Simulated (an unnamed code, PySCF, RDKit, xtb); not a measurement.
# C5H6F3P: ranking a sample of isomers, part 2 of 2

A sample of isomers of C5H6F3P is drawn. Aim: find which of them has the lowest free energy at 298.15 K, then its properties. The sample is small against all isomers, and the most stable one of this formula need not be in it.

xtb, the unnamed code and PySCF; isolated molecules. Earlier steps stand in the parts before.

### 12 Free energies and the winner

Energies in kcal/mol from c800a; G adds the thermal terms to the CCSD(T)/def2-SVP + MP2/def2-TZVPP - MP2/def2-SVP energy. The columns left of the relaxed level are at the tight-binding geometries.

```tsv
label	SMILES	spin	GFN2-xTB	HF/STO-3G	r2SCAN-D4/def2-SVP	PBE0-D3(BJ)/def2-SVP	HF/def2-SVP	MP2/def2-SVP	CCSD(T)/def2-SVP + MP2/def2-TZVPP - MP2/def2-SVP	G	share at equilibrium	T1
c800a	FC(F)(F)P1CC=CC1	singlet	0.0	0.0	0.0	0.0	0.0	0.0	0.0	0.0	100.0 %	0.012
c756a	C/C=C/P=C/C(F)(F)F	singlet	22.4	53.3	15.2	17.8	11.3	13.5	14.1	11.4	< 0.1 %	0.013
c307b	C=C[C@@H]1[P@H][C@@H]1C(F)(F)F	singlet	20.2	46.4	14.8	15.2	13.7	12.4	16.6	14.7	< 0.1 %	0.011
```

Lowest found: c800a, `FC(F)(F)P1CC=CC1`, a singlet. Bond lengths: C2–C3 1.500 Å, C3–C4 1.335 Å, C4–C5 1.500 Å, C1–F6 1.338 Å, C1–F7 1.337 Å, C1–F8 1.338 Å, C1–P9 1.888 Å, C2–P9 1.873 Å, C5–P9 1.873 Å, C2–H10 1.104 Å, C2–H11 1.103 Å, C3–H12 1.094 Å, C4–H13 1.094 Å, C5–H14 1.103 Å, C5–H15 1.104 Å. Some angles: C2–C3–C4 117.2°, C3–C2–P9 106.2°, C3–C4–C5 117.2°, C4–C5–P9 106.2°, F6–C1–F7 106.9°, F6–C1–F8 108.0°, F6–C1–P9 109.8°, F7–C1–F8 106.9°, F7–C1–P9 115.2°, F8–C1–P9 109.8°.

```xyz
15

C     1.4960   -0.9602   -1.5427
C     1.5252    1.1833    0.2726
C     2.5954    2.0733   -0.2872
C     2.5477    2.3382   -1.5952
C     1.4288    1.7202   -2.3807
F     1.1445   -1.4600   -2.7332
F     2.8239   -0.8026   -1.5643
F     1.2294   -1.8840   -0.6119
P     0.5060    0.6077   -1.1896
H     0.8755    1.7216    0.9842
H     1.9254    0.3142    0.8217
H     3.3622    2.4945    0.3703
H     3.2727    2.9926   -2.0892
H     1.7777    1.1385   -3.2507
H     0.7387    2.4834   -2.7801
```

### 13 Density, orbitals and dipole (PBE0/def2-SVPD)

input.yaml reads:

```yaml
crystal:
  periodic: [false, false, false]
  atoms:
    - {symbol: C, position_ang: [1.495969, -0.960238, -1.542668]}
    - {symbol: C, position_ang: [1.525191, 1.183285, 0.272646]}
    - {symbol: C, position_ang: [2.595365, 2.073335, -0.287185]}
    - {symbol: C, position_ang: [2.547728, 2.338184, -1.595206]}
    - {symbol: C, position_ang: [1.428785, 1.720225, -2.380716]}
    - {symbol: F, position_ang: [1.144549, -1.460001, -2.733166]}
    - {symbol: F, position_ang: [2.823869, -0.802556, -1.564290]}
    - {symbol: F, position_ang: [1.229370, -1.883970, -0.611899]}
    - {symbol: P, position_ang: [0.505996, 0.607724, -1.189557]}
    - {symbol: H, position_ang: [0.875541, 1.721589, 0.984236]}
    - {symbol: H, position_ang: [1.925445, 0.314173, 0.821669]}
    - {symbol: H, position_ang: [3.362232, 2.494543, 0.370300]}
    - {symbol: H, position_ang: [3.272656, 2.992579, -2.089200]}
    - {symbol: H, position_ang: [1.777716, 1.138498, -3.250681]}
    - {symbol: H, position_ang: [0.738700, 2.483405, -2.780111]}
basis:
  gaussian: {orbitals: def2-SVPD}
output: {forces: true, orbitals: {seedname: orbitals}}
hamiltonian: {xc: {name: PBE0}}
```

Launch:

```bash
$ dft run input.yaml --threads 4 --pin off --max-ram 7830MiB --events-out events.jsonl --progress --plain --runs-dir runs
```

Standard output (excerpt; [...] marks lines left out):

```text
Warning: RAYON_NUM_THREADS=4 ignored (pool sized by the plan → 4); use --threads N
Functional definition: PBE0
  name "PBE0"
[...]
2029 factors; their error is unknown
[...]
mean field -22692.43238573 eV, -833.9315086923 hartree, gradient 2.5e-5 eV, S^2 0.000000; 0 other end points of the search recorded, 0 dependent functions left out
[...]
reference -22692.43242640 eV, -833.9315101872 hartree; 39, 39 occupied and 202, 202 virtual orbitals, 2029 factors
[...]
Atom 10 at     1.925445     0.314173     0.821669 Å, force     0.008838     0.060703    -0.010707 eV/Å
Atom 11 at     3.362232     2.494543     0.370300 Å, force    -0.033966    -0.019546    -0.035170 eV/Å
Atom 12 at     3.272656     2.992579    -2.089200 Å, force    -0.031541    -0.032528     0.026733 eV/Å
Atom 13 at     1.777716     1.138498    -3.250681 Å, force     0.010077     0.051639     0.033194 eV/Å
Atom 14 at     0.738700     2.483405    -2.780111 Å, force     0.041358    -0.035363     0.019514 eV/Å
Dipole moment:     0.097041     0.528561     0.103292 e Å
```

Run time: 7.5 s. Hardware: 4 threads of Arm Neoverse V2, shared host; peak memory 0.96 GiB.

### 14 Electronic excitations (TD-PBE0/def2-SVPD)

An in-house driver calls PySCF's response routines at TD-PBE0/def2-SVPD; it has no typed input.

Standard output:

```text
coarse grid: 14032 points
cycle   1  E = -833.6993576679  dE =  1.291e+00  |g| = 8.243e-01  |ddm| = 5.897e+00
cycle   2  E = -833.5636420047  dE =  1.357e-01  |g| = 1.228e+00  |ddm| = 1.981e+00
cycle   3  E = -833.8277168909  dE = -2.641e-01  |g| = 5.196e-02  |ddm| = 1.158e+00
cycle   4  E = -833.8282724822  dE = -5.556e-04  |g| = 2.543e-02  |ddm| = 1.509e-01
cycle   5  E = -833.8284314155  dE = -1.589e-04  |g| = 6.840e-03  |ddm| = 6.119e-02
cycle   6  E = -833.8284423856  dE = -1.097e-05  |g| = 1.367e-03  |ddm| = 1.814e-02
cycle   7  E = -833.8284428160  dE = -4.304e-07  |g| = 3.787e-04  |ddm| = 3.158e-03
final grid: 135016 points
cycle   8  E = -833.9315461914  dE = -3.941e-05  |g| = 8.017e-03  |ddm| = 1.091e-01
cycle   9  E = -833.9315353088  dE =  1.088e-05  |g| = 1.069e-02  |ddm| = 2.957e-02
cycle  10  E = -833.9315619243  dE = -2.662e-05  |g| = 6.041e-04  |ddm| = 1.646e-02
cycle  11  E = -833.9315619907  dE = -6.638e-08  |g| = 2.460e-04  |ddm| = 1.430e-03
cycle  12  E = -833.9315620006  dE = -9.923e-09  |g| = 7.529e-05  |ddm| = 3.953e-04
cycle  13  E = -833.9315620016  dE = -9.898e-10  |g| = 2.781e-05  |ddm| = 1.598e-04
converged SCF energy = -833.9315620016

Static polarisability (au): isotropic 82.208, principal 70.636 87.902 88.085

Singlet excitations
state   eV       nm        f      main configurations
  1   6.2450    198.5   0.01251   H->L 0.65, H-1->L 0.34
  2   6.3717    194.6   0.02931   H->L+1 0.98
  3   6.6102    187.6   0.02413   H-1->L+1 0.97
  4   6.6680    185.9   0.00171   H->L+2 0.92
  5   6.7509    183.7   0.02001   H-1->L 0.38, H-1->L+2 0.36, H->L 0.17
  6   7.1401    173.6   0.00667   H->L+3 0.83, H-1->L+3 0.12
  7   7.3260    169.2   0.19603   H-1->L+2 0.56, H-1->L 0.20, H->L 0.13
  8   7.4758    165.8   0.07699   H-1->L+3 0.77, H->L+3 0.12

Triplet excitations (Tamm-Dancoff, eV): 4.2363 5.2115 5.5126
```

The roots found:

```tsv
excited state	energy (eV)	strength
1	6.245	0.0125
2	6.372	0.0293
3	6.610	0.0241
4	6.668	0.0017
5	6.751	0.0200
6	7.140	0.0067
7	7.326	0.1960
8	7.476	0.0770
```

### 15 NMR shieldings (GIAO PBE0/pcSseg-1)

An in-house driver calls PySCF's response routines at GIAO PBE0/pcSseg-1; it has no typed input.

Standard output:

```text
coarse grid: 14032 points
cycle   1  E = -834.1035095560  dE =  1.359e+00  |g| = 8.787e-01  |ddm| = 3.555e+00
cycle   2  E = -833.9579183358  dE =  1.456e-01  |g| = 1.315e+00  |ddm| = 1.127e+00
cycle   3  E = -834.2404904734  dE = -2.826e-01  |g| = 5.165e-02  |ddm| = 7.130e-01
cycle   4  E = -834.2409849695  dE = -4.945e-04  |g| = 2.708e-02  |ddm| = 8.715e-02
cycle   5  E = -834.2411528005  dE = -1.678e-04  |g| = 7.048e-03  |ddm| = 3.023e-02
cycle   6  E = -834.2411645304  dE = -1.173e-05  |g| = 1.474e-03  |ddm| = 9.273e-03
cycle   7  E = -834.2411650157  dE = -4.853e-07  |g| = 3.768e-04  |ddm| = 2.033e-03
final grid: 135016 points
cycle   8  E = -834.3133801597  dE = -4.196e-05  |g| = 7.895e-03  |ddm| = 2.942e-02
cycle   9  E = -834.3133707474  dE =  9.412e-06  |g| = 1.045e-02  |ddm| = 1.421e-02
cycle  10  E = -834.3133952528  dE = -2.451e-05  |g| = 6.057e-04  |ddm| = 8.208e-03
cycle  11  E = -834.3133953088  dE = -5.600e-08  |g| = 2.721e-04  |ddm| = 6.211e-04
cycle  12  E = -834.3133953195  dE = -1.074e-08  |g| = 6.735e-05  |ddm| = 2.023e-04
cycle  13  E = -834.3133953202  dE = -6.999e-10  |g| = 2.482e-05  |ddm| = 6.935e-05
converged SCF energy = -834.3133953202

GIAO shielding tensors (ppm)
atom      isotropic    diamagn.    paramagn.     s11        s22        s33       span
  0 C       45.094     251.530    -206.436     33.803     43.272     58.208     24.405
  1 C      150.832     250.815     -99.983    128.168    149.107    175.222     47.054
  2 C       45.594     253.366    -207.772    -64.318     66.317    134.783    199.101
  3 C       45.585     254.538    -208.953    -64.320     66.303    134.771    199.090
  4 C      150.846     256.975    -106.128    128.218    149.130    175.191     46.973
  5 F      253.727     472.740    -219.013    171.990    256.461    332.730    160.740
  6 F      259.535     472.146    -212.611    182.273    253.052    343.281    161.008
  7 F      253.841     477.666    -223.825    172.039    256.698    332.785    160.746
  8 P      338.008     966.907    -628.899    294.560    298.658    420.807    126.247
  9 H       28.597      31.277      -2.680     23.418     26.317     36.055     12.637
 10 H       28.468      31.536      -3.068     23.992     27.717     33.694      9.702
 11 H       25.191      27.218      -2.027     22.882     25.314     27.377      4.495
 12 H       25.190      26.553      -1.363     22.880     25.314     27.377      4.496
 13 H       28.470      29.980      -1.510     24.001     27.708     33.701      9.700
 14 H       28.598      30.634      -2.035     23.419     26.317     36.059     12.641
```

Isotropic shieldings, averaged over atoms that the bond graph makes equivalent (absolute, not shifts):

```tsv
atoms	shielding (ppm)
C1	45.1
C2, C5	150.8
C3, C4	45.6
F6, F7, F8	255.7
P9	338.0
H10, H11, H14, H15	28.53
H12, H13	25.19
```

### 16 The cation at the same geometry (PBE0/def2-SVPD)

Changes to input.yaml since step 13:

```diff
@@ -19,4 +19,9 @@
 basis:
-  gaussian: {orbitals: def2-SVPD}
-output: {forces: true, orbitals: {seedname: orbitals}}
-hamiltonian: {xc: {name: PBE0}}
+  gaussian:
+    orbitals: def2-SVPD
+total_charge: 1
+hamiltonian:
+  xc: pbe0
+magnetization:
+  spin_polarized: true
+  initial_magnetization: 1
```

Launch:

```bash
$ dft run input.yaml --threads 4 --pin off --max-ram 7830MiB --events-out events.jsonl --progress --plain --runs-dir runs
```

Standard output (excerpt; [...] marks lines left out):

```text
Warning: RAYON_NUM_THREADS=4 ignored (pool sized by the plan → 4); use --threads N
[... 2 set-up lines as earlier in the session ...]
[...]
2029 factors; their error is unknown
[...]
mean field -22683.15811062 eV, -833.5906853684 hartree, gradient 1.9e-5 eV, S^2 0.753392; 2 other end points of the search recorded, 0 dependent functions left out
reference -22683.15815152 eV, -833.5906868715 hartree; 39, 38 occupied and 202, 203 virtual orbitals, 2029 factors
Total energy: -22683.15815152 eV, -833.5906868715 hartree
```

Run time: 14 s. Hardware: 4 threads of Arm Neoverse V2, shared host; peak memory 1.2 GiB.

Difference from the parent: 9.27 eV.

### 17 The anion at the same geometry (PBE0/def2-SVPD)

input.yaml reads:

```yaml
crystal:
  periodic: [false, false, false]
  atoms:
    - symbol: C
      position_ang: [1.495969, -0.960238, -1.542668]
    - symbol: C
      position_ang: [1.525191, 1.183285, 0.272646]
    - symbol: C
      position_ang: [2.595365, 2.073335, -0.287185]
    - symbol: C
      position_ang: [2.547728, 2.338184, -1.595206]
    - symbol: C
      position_ang: [1.428785, 1.720225, -2.380716]
    - symbol: F
      position_ang: [1.144549, -1.460001, -2.733166]
    - symbol: F
      position_ang: [2.823869, -0.802556, -1.564290]
    - symbol: F
      position_ang: [1.229370, -1.883970, -0.611899]
    - symbol: P
      position_ang: [0.505996, 0.607724, -1.189557]
    - symbol: H
      position_ang: [0.875541, 1.721589, 0.984236]
    - symbol: H
      position_ang: [1.925445, 0.314173, 0.821669]
    - symbol: H
      position_ang: [3.362232, 2.494543, 0.370300]
    - symbol: H
      position_ang: [3.272656, 2.992579, -2.089200]
    - symbol: H
      position_ang: [1.777716, 1.138498, -3.250681]
    - symbol: H
      position_ang: [0.738700, 2.483405, -2.780111]
basis:
  gaussian:
    orbitals: def2-SVPD
total_charge: -1
magnetization:
  spin_polarized: true
  initial_magnetization: 1
hamiltonian:
  xc: {name: PBE0}
scf:
  lower_state_search: "off"
```

Launch:

```bash
$ dft run input.yaml --threads 4 --pin off --max-ram 7830MiB --events-out events.jsonl --progress --plain --runs-dir runs
```

Standard output (excerpt; [...] marks lines left out):

```text
Warning: RAYON_NUM_THREADS=4 ignored (pool sized by the plan → 4); use --threads N
[... 2 set-up lines as earlier in the session ...]
[...]
2029 factors; their error is unknown
[...]
mean field -22690.89857484 eV, -833.8751421818 hartree, gradient 2.7e-6 eV, S^2 0.751263; 0 other end points of the search recorded, 0 dependent functions left out
reference -22690.89861543 eV, -833.8751436735 hartree; 40, 39 occupied and 201, 202 virtual orbitals, 2029 factors
Total energy: -22690.89861543 eV, -833.8751436735 hartree
Checks for a lower state left out: stability, starts, cluster_reference, orbital_swaps, neighbouring_geometries, increment
```

Run time: 16 s. Hardware: 4 threads of Arm Neoverse V2, shared host; peak memory 1.2 GiB.

Parent less the species with the added electron: -1.53 eV. The extra electron isn't bound at this geometry, so the number measures the basis, not the molecule.

### 18 The triplet at the same geometry (PBE0/def2-SVPD)

input.yaml reads:

```yaml
crystal:
  periodic: [false, false, false]
  atoms:
    - {symbol: C, position_ang: [1.495969, -0.960238, -1.542668]}
    - {symbol: C, position_ang: [1.525191, 1.183285, 0.272646]}
    - {symbol: C, position_ang: [2.595365, 2.073335, -0.287185]}
    - {symbol: C, position_ang: [2.547728, 2.338184, -1.595206]}
    - {symbol: C, position_ang: [1.428785, 1.720225, -2.380716]}
    - {symbol: F, position_ang: [1.144549, -1.460001, -2.733166]}
    - {symbol: F, position_ang: [2.823869, -0.802556, -1.564290]}
    - {symbol: F, position_ang: [1.229370, -1.883970, -0.611899]}
    - {symbol: P, position_ang: [0.505996, 0.607724, -1.189557]}
    - {symbol: H, position_ang: [0.875541, 1.721589, 0.984236]}
    - {symbol: H, position_ang: [1.925445, 0.314173, 0.821669]}
    - {symbol: H, position_ang: [3.362232, 2.494543, 0.370300]}
    - {symbol: H, position_ang: [3.272656, 2.992579, -2.089200]}
    - {symbol: H, position_ang: [1.777716, 1.138498, -3.250681]}
    - {symbol: H, position_ang: [0.738700, 2.483405, -2.780111]}
basis:
  gaussian:
    orbitals: def2-SVPD
magnetization:
  spin_polarized: true
  initial_magnetization: 2
hamiltonian:
  xc: {name: PBE0}
```

Launch:

```bash
$ dft run input.yaml --threads 4 --pin off --max-ram 7830MiB --events-out events.jsonl --progress --plain --runs-dir runs
```

Standard output (excerpt; [...] marks lines left out):

```text
Warning: RAYON_NUM_THREADS=4 ignored (pool sized by the plan → 4); use --threads N
[... 2 set-up lines as earlier in the session ...]
[...]
2029 factors; their error is unknown
[...]
mean field -22688.24728952 eV, -833.7777092434 hartree, gradient 2.7e-5 eV, S^2 2.008848; 0 other end points of the search recorded, 0 dependent functions left out
reference -22688.24733121 eV, -833.7777107757 hartree; 40, 38 occupied and 201, 203 virtual orbitals, 2029 factors
Total energy: -22688.24733121 eV, -833.7777107757 hartree
```

It took 10 s on 4 threads of Arm Neoverse V2, shared host; peak memory 1.2 GiB.

It lies 4.19 eV above the singlet.

### 19 Results

The summary covers parts 1 to 2.

```
                                           quantity                                                                     value
                             lowest structure found                                                 FC(F)(F)P1CC=CC1, singlet
                                      next finalist                    C/C=C/P=C/C(F)(F)F, singlet, 11.4 kcal/mol higher in G
          share at equilibrium, among the finalists                                                                   100.0 %
                                             funnel  33 starts, 32 minima at GFN2-xTB, 16 screening runs, 3 relaxed, 3 ranked
                     dipole moment (PBE0/def2-SVPD)                                                                    2.63 D
                       HOMO energy (PBE0/def2-SVPD)                                                                  -7.38 eV
                       LUMO energy (PBE0/def2-SVPD)                                                                  -0.02 eV
                     HOMO–LUMO gap (PBE0/def2-SVPD)                                                                   7.36 eV
              lowest excitation (TD-PBE0/def2-SVPD)                                                       6.25 eV (f = 0.013)
       strongest of the states computed, same level                                                       7.33 eV (f = 0.196)
lowest triplet excitation, same level, Tamm-Dancoff                                                                   4.24 eV
                         vertical ionisation energy                                                                   9.27 eV
                         vertical electron affinity                        -1.53 eV (unbound: the value depends on the basis)
                      vertical triplet less singlet                                                                  +4.19 eV
```

**Reading.** The lowest structure found is `FC(F)(F)P1CC=CC1`. Among the finalists first place is clear (11.4 kcal/mol); structures outside the list aren't covered. GFN2-xTB, HF/STO-3G, r2SCAN-D4/def2-SVP, PBE0-D3(BJ)/def2-SVP, HF/def2-SVP and MP2/def2-SVP already put its bonding pattern lowest among the structures in one piece. One minimum inside the window was never screened. The search is not exhaustive (a finite list of starts, one conformer a finalist), so a lower isomer can't be ruled out. Only 14 drawn patterns were tried, so whole families of isomers are missing, and the result ranks this sample alone. The lowest isomer need not be the one that is made and kept in a bottle, which depends on barriers.
